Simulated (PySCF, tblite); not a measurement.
# C2H8BBr2N: geometry, infrared bands and NMR shifts

What infrared bands and NMR shifts should C2H8BBr2N (`C[NH+](C)[BH-](Br)Br`) show?

The runs use tblite 0.8.0 and PySCF 2.14.0, with density-fitted response routines of our own; the level of theory stands in each step. All values are computed, except where a source is named. Atoms are numbered from 0 throughout.

## Step 1: The starting structure

14 atoms, charge 0, multiplicity 1; geometry from: force field or distance geometry start.

Bonds of the start (Å): C0–N1 1.46, N1–C2 1.44, N1–B3 1.54, B3–Br4 1.99, B3–Br5 2.01, C0–H6 1.11, C0–H7 1.10, C0–H8 1.10, N1–H9 1.02, C2–H10 1.13, C2–H11 1.11, C2–H12 1.11, B3–H13 1.19.

## Step 2: Relaxing the molecule with GFN2-xTB

Job settings and geometry (Å):

```
{"job": {"kind": "relax", "xc": "GFN2-xTB", "basis": "xTB"}, "charge": 0, "multiplicity": 1}
C     -1.041200    -0.876000    -0.430300
N     -0.042000     0.183700    -0.427300
C     -0.356300     1.223100     0.522400
B      1.276400    -0.532300    -0.059300
Br     2.732400     0.809900    -0.296600
Br     1.112000    -1.162100     1.837200
H     -1.967700    -0.404300    -0.819800
H     -0.637600    -1.670100    -1.071700
H     -1.216500    -1.252100     0.593300
H      0.104000     0.603100    -1.346700
H     -1.412400     1.547600     0.280600
H     -0.361000     0.866600     1.575200
H      0.296100     2.112500     0.393800
H      1.513100    -1.450200    -0.773100
```

Launch:

```bash
> OMP_NUM_THREADS=1 python probes_run.py task.json out
```

This one command runs all jobs of the session in turn.

Log:

```text
step      E/eV     max force
  0    -564.92420    2.387
  1    -565.08078    1.289
  2    -565.17006    0.830
  3    -565.22424    0.597
  4    -565.25106    0.357
  5    -565.26235    0.322
  6    -565.27568    0.303
  7    -565.28776    0.356
  8    -565.29576    0.230
  9    -565.30002    0.156
 10    -565.30292    0.155
 11    -565.30580    0.175
 12    -565.30833    0.141
 13    -565.31039    0.153
 14    -565.31234    0.148
 15    -565.31418    0.148
 16    -565.31554    0.131
 17    -565.31635    0.069
 18    -565.31688    0.065
 19    -565.31746    0.070
 20    -565.31812    0.088
 21    -565.31866    0.068
 22    -565.31905    0.045
 23    -565.31940    0.055
 24    -565.31980    0.060
 25    -565.32021    0.064
 26    -565.32058    0.052
 27    -565.32092    0.052
 28    -565.32126    0.051
 29    -565.32161    0.046
 30    -565.32191    0.043
 31    -565.32221    0.051
 32    -565.32257    0.063
 33    -565.32297    0.072
 34    -565.32332    0.047
 35    -565.32359    0.043
 36    -565.32383    0.037
 37    -565.32409    0.058
 38    -565.32436    0.053
 39    -565.32452    0.029
 40    -565.32462    0.030
 41    -565.32472    0.031
 42    -565.32484    0.043
 43    -565.32500    0.040
 44    -565.32517    0.025
 45    -565.32528    0.024
 46    -565.32534    0.021
 47    -565.32539    0.017
 48    -565.32544    0.014
 49    -565.32547    0.011
 50    -565.32550    0.011
 51    -565.32552    0.013
 52    -565.32554    0.013
 53    -565.32557    0.015
 54    -565.32561    0.015
 55    -565.32565    0.015
 56    -565.32568    0.016
 57    -565.32573    0.016
 58    -565.32580    0.022
 59    -565.32587    0.023
 60    -565.32594    0.021
 61    -565.32599    0.017
 62    -565.32602    0.016
 63    -565.32605    0.013
 64    -565.32607    0.007
```

Step by step: (not every step is listed)

```tsv
step	energy from step 0 (eV)	largest force (eV/Å)
0	0.0000	2.3867
1	-0.1566	1.2894
2	-0.2459	0.8301
3	-0.3000	0.5974
4	-0.3269	0.3572
5	-0.3381	0.3223
6	-0.3515	0.3025
7	-0.3636	0.3559
8	-0.3716	0.2296
13	-0.3862	0.1530
18	-0.3927	0.0652
23	-0.3952	0.0546
28	-0.3971	0.0510
33	-0.3988	0.0716
38	-0.4002	0.0528
43	-0.4008	0.0403
48	-0.4012	0.0141
53	-0.4014	0.0147
58	-0.4016	0.0220
59	-0.4017	0.0235
60	-0.4017	0.0206
61	-0.4018	0.0173
62	-0.4018	0.0157
63	-0.4018	0.0131
64	-0.4019	0.0067
```

Distances of close pairs at the start and the end, largest changes first:

```tsv
bond	before (Å)	after (Å)	change (Å)
N1–B3	1.545	1.647	+0.102
C2–H10	1.131	1.090	-0.041
N1–C2	1.443	1.471	+0.028
B3–Br5	2.005	1.978	-0.028
C2–H11	1.112	1.090	-0.022
C2–H12	1.110	1.089	-0.021
C0–H6	1.110	1.090	-0.020
C0–H8	1.105	1.090	-0.015
```

The next job starts from the end point, and lists it.

## Step 3: Harmonic vibrations with GFN2-xTB

Job settings and geometry (Å):

```
{"job": {"kind": "ir", "xc": "GFN2-xTB", "basis": "xTB"}, "charge": 0, "multiplicity": 1}
C     -1.103821    -0.864646    -0.440622
N     -0.029928     0.134634    -0.378669
C     -0.418603     1.247049     0.501944
B      1.425221    -0.544019    -0.011338
Br     2.767004     0.898241    -0.314582
Br     1.322319    -1.159998     1.865007
H     -2.041441    -0.404045    -0.751868
H     -0.840778    -1.653592    -1.142564
H     -1.234842    -1.308311     0.546162
H      0.105609     0.521393    -1.315306
H     -1.343742     1.704569     0.151376
H     -0.565922     0.871172     1.514153
H      0.366436     2.002073     0.519198
H      1.591809    -1.444993    -0.765057
```

Log:

```text
mode    cm-1     km/mol
  1      80.9      0.39
  2     134.8      8.03
  3     150.7      0.16
  4     207.1      7.93
  5     227.9      1.07
  6     246.9      0.34
  7     272.7      0.82
  8     402.8     10.73
  9     431.5      1.88
 10     558.3     25.52
 11     581.5     10.35
 12     621.2     71.78
 13     947.8     79.75
 14    1004.1     19.75
 15    1018.7     82.79
 16    1054.4     19.84
 17    1067.1    136.02
 18    1091.2    116.48
 19    1156.2     16.16
 20    1210.0      0.22
 21    1258.6     22.05
 22    1326.3     26.35
 23    1414.3     16.10
 24    1429.2     28.30
 25    1465.1      6.18
 26    1466.3      3.65
 27    1477.3     11.18
 28    1480.5     37.37
 29    2509.0     69.00
 30    3014.5      9.60
 31    3018.1     27.46
 32    3030.2      2.02
 33    3034.6      4.53
 34    3036.7      3.18
 35    3045.9      4.60
 36    3267.7     12.28
```

The strongest bands and the atoms that carry them (share of the mass-weighted mode):

```tsv
cm⁻¹	km/mol	atoms
621	71.8	B3 54 %, N1 28 %
948	79.8	C2 26 %, N1 21 %, C0 17 %, H13 12 %
1019	82.8	H13 40 %, H7 18 %, H8 11 %
1067	136.0	H13 71 %
1091	116.5	H9 36 %, H13 17 %
1429	28.3	H8 17 %, H11 16 %, H12 15 %, H7 14 %
1480	37.4	H8 30 %, H7 23 %, H11 13 %, H12 12 %
2509	69.0	H13 93 %
```

## Step 4: Nuclear shieldings: PBE0/pcSseg-1

Settings changed since step 3:

```diff
@@ -1,2 +1,2 @@
-{"job": {"kind": "ir", "xc": "GFN2-xTB", "basis": "xTB"}, "charge": 0, "multiplicity": 1}
+{"job": {"kind": "nmr", "xc": "PBE0", "basis": "pcSseg-1"}, "charge": 0, "multiplicity": 1}
 C     -1.103821    -0.864646    -0.440622
```

Method: GIAO PBE0/pcSseg-1 NMR shielding, non-relativistic, gas phase.

Log:

```text
coarse grid: 55104 points
cycle   1  E = -5307.6338592537  dE = -1.917e+00  |g| = 9.761e-01  |ddm| = 3.382e+00
cycle   2  E = -5307.6505417004  dE = -1.668e-02  |g| = 4.825e-01  |ddm| = 6.663e-01
cycle   3  E = -5307.6671008798  dE = -1.656e-02  |g| = 1.985e-01  |ddm| = 3.646e-01
cycle   4  E = -5307.6746061779  dE = -7.505e-03  |g| = 5.133e-02  |ddm| = 1.523e-01
cycle   5  E = -5307.6750341304  dE = -4.280e-04  |g| = 7.416e-03  |ddm| = 3.871e-02
cycle   6  E = -5307.6750459507  dE = -1.182e-05  |g| = 1.667e-03  |ddm| = 1.033e-02
cycle   7  E = -5307.6750467042  dE = -7.535e-07  |g| = 5.854e-04  |ddm| = 2.231e-03
final grid: 113744 points
cycle   8  E = -5307.6750155797  dE = -3.092e-08  |g| = 7.190e-04  |ddm| = 2.345e-03
cycle   9  E = -5307.6750154801  dE =  9.958e-08  |g| = 9.196e-04  |ddm| = 1.525e-03
cycle  10  E = -5307.6750157166  dE = -2.365e-07  |g| = 8.573e-05  |ddm| = 9.007e-04
cycle  11  E = -5307.6750157178  dE = -1.120e-09  |g| = 9.748e-06  |ddm| = 8.370e-05
cycle  12  E = -5307.6750157178  dE = -1.182e-11  |g| = 5.751e-06  |ddm| = 1.327e-05
converged SCF energy = -5307.6750157178

GIAO shielding tensors (ppm)
atom      isotropic    diamagn.    paramagn.     s11        s22        s33       span
  0 C      146.017     246.955    -100.938    118.200    132.996    186.855     68.655
  1 N      195.630     320.111    -124.480    167.630    205.793    213.469     45.838
  2 C      150.625     247.627     -97.002    128.663    137.755    185.457     56.795
  3 B       98.149     181.749     -83.599     84.268    102.780    107.399     23.131
  4 Br    2532.997    3124.913    -591.916   2215.247   2514.169   2869.576    654.328
  5 Br    2658.585    3124.342    -465.757   2464.711   2600.405   2910.639    445.928
  6 H       29.450      29.382       0.068     24.433     26.781     37.136     12.703
  7 H       28.988      28.995      -0.007     24.114     26.356     36.495     12.381
  8 H       28.422      29.318      -0.896     22.656     29.565     33.045     10.389
  9 H       28.753      32.349      -3.596     21.689     26.859     37.710     16.021
 10 H       29.842      29.705       0.136     25.065     27.121     37.338     12.273
 11 H       28.314      29.632      -1.318     22.312     30.039     32.591     10.279
 12 H       27.826      29.061      -1.235     20.801     30.102     32.576     11.775
 13 H       27.188      28.417      -1.230     24.168     26.995     30.400      6.232
```

It took 31 s on 1 thread of Arm Neoverse V2, shared host; peak memory 0.78 GiB.

Shifts follow as δ = σ(reference) − σ, with reference shieldings (ppm) from runs at the same level and on the same kind of geometry: 1H TMS 31.72, 13C TMS 186.9, 15N NH3 267.7, 11B BF3·OEt2 100.1, 79Br HBr 2622. The references are single molecules in the gas phase, so shifts against H2O, NH3, PH3, H3PO4 or CFCl3 are not on the usual liquid scales and can be off by tens of ppm. Atoms listed in one row are averaged.

```tsv
atoms	environment	σ (ppm)	δ (ppm)	δ scaled to CDCl3
C0, C2	methyl carbon bonded to N	148.3	38.6	35.8
H13	hydrogen on a boron bonded to 2 Br, N	27.19	4.53	–
H9	hydrogen on a donor nitrogen of a Lewis adduct	28.75	2.96	–
H6, H7, H8, H10, H11, H12	hydrogen on a methyl carbon bonded to N	28.81	2.91	2.85
N1	donor nitrogen of a Lewis adduct	195.6	72.1	–
B3	boron bonded to 2 Br, N, H	98.1	1.9	–
Br4, Br5	bromine bonded to B	2596	26	–
```

The scaled column applies a straight-line fit of computed shieldings to shifts measured in CDCl3, with any fitted terms for Cl, Br or S neighbours (root-mean-square error 0.16 ppm for H, 1.9 ppm for C).

Charges from the same density, by scheme (e):

```tsv
atoms	Mulliken	IAO	Hirshfeld	ESP fit
C0, C2	-0.12	-0.32	-0.05	-0.22
N1	-0.52	-0.15	-0.01	-0.18
B3	0.31	-0.17	0.03	-0.18
Br4, Br5	-0.34	-0.17	-0.15	-0.17
```

Mayer bond orders: C0–N1 0.92, N1–C2 0.92, N1–B3 0.61, B3–Br4 0.92, B3–Br5 0.93.

## Step 5: Summary of results

```
                                                                quantity                  value
                               strongest single infrared mode (GFN2-xTB)  1067 cm⁻¹, 136 km/mol
                                            zero-point energy (GFN2-xTB)          68.2 kcal/mol
 13C shifts against TMS (PBE0/pcSseg-1, means over atoms taken as alike)               38.6 ppm
  1H shifts against TMS (PBE0/pcSseg-1, means over atoms taken as alike)   4.53, 2.96, 2.91 ppm
                                  15N shifts against NH3 (PBE0/pcSseg-1)               72.1 ppm
                             11B shifts against BF3·OEt2 (PBE0/pcSseg-1)                1.9 ppm
79Br shifts against HBr (PBE0/pcSseg-1, means over atoms taken as alike)                 26 ppm
```

**Reading.** Over 64 steps the energy fell by 0.402 eV; of the close pairs, N1–B3 changed most, 1.545 to 1.647 Å. All 36 modes are real, so the xTB geometry is a minimum. The strongest single mode, at 1067 cm⁻¹, moves mainly H13. GFN2-xTB is a fitted tight-binding method: band positions and strengths are rough. Its intensities can rank the bands wrongly. At PBE0/pcSseg-1: Spin-orbit coupling is left out, which matters for shieldings and couplings at and beside the heavy atoms.
